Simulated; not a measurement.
## CH6O2SiSn, SMILES O=C[SiH2][SnH2][OH]: energies of removing a hydrogen, step by step

Program: an electronic-structure code, Python API.

Run as a notebook:

In [1]:
```python
import dft as az
```

In [2]:
```python
def single_point(molecule, charge=0, unpaired=0):
    calc = molecule.calculation().basis(gaussian="def2-SVPD").correlation("mp2")
    if charge:
        calc = calc.charge(charge)
    if unpaired:
        calc = calc.spin("collinear", total=unpaired)
    report = calc.run(threads=1).report
    if report["published_state_doubts"]:
        print("  doubts:", report["published_state_doubts"])
    return report["free_energy_ev"]
```

In [3]:
```python
def without(molecule, index):
    rest = az.Crystal.molecule()
    for i, site in enumerate(molecule.cartesian_sites):
        if i != index:
            rest = rest.atom(site.symbol, site.position_ang)
    return rest
```

In [4]:
```python
molecule = (
    az.Crystal.molecule()
    .atom("O", (-1.4775, -1.3417, 1.3772))
    .atom("C", (-0.5461, -0.7124, 1.7827))
    .atom("Si", (0.8763, -0.4421, 0.6678))
    .atom("Sn", (0.273, 0.9169, -1.3195))
    .atom("O", (-1.2464, -0.0592, -2.2879))
    .atom("H", (-0.5225, -0.3276, 2.8026))
    .atom("H", (1.4566, -1.7418, 0.2386))
    .atom("H", (1.9954, 0.298, 1.4093))
    .atom("H", (1.568, 1.1434, -2.3474))
    .atom("H", (-0.3874, 2.4669, -0.7573))
    .atom("H", (-1.9242, -0.2573, -1.5455))
)

whole = single_point(molecule, 0)
hydrogen = single_point(az.Crystal.molecule().atom("H", (0, 0, 0)), 0, 1)
print(f"E(molecule) = {whole:.5f} eV, E(H) = {hydrogen:.5f} eV")
for index in [5, 7, 9]:
    radical = single_point(without(molecule, index), 0, 1)
    print(f"H{index}: homolysis {(radical + hydrogen - whole):.3f} eV")
```
```text
E(molecule) = -18880.64541 eV, E(H) = -13.58606 eV
H5: homolysis 3.562 eV
H7: homolysis 3.769 eV
H9: homolysis 3.077 eV
```

Notes:
- Total energies depend on the basis set; only differences at equal settings carry meaning.
- The geometry is a force-field or estimated start, not a minimum of this method, and the basis set is short of its limit. All parts are taken at fixed geometry, without zero-point energy.
- def2 sets replace the cores of elements past krypton by effective core potentials.
- The spin-orbit lowering of heavy atoms is left out.
- It ran for 84 s on 1 thread of Arm Neoverse V1, on a shared host, peak memory 0.65 GiB.
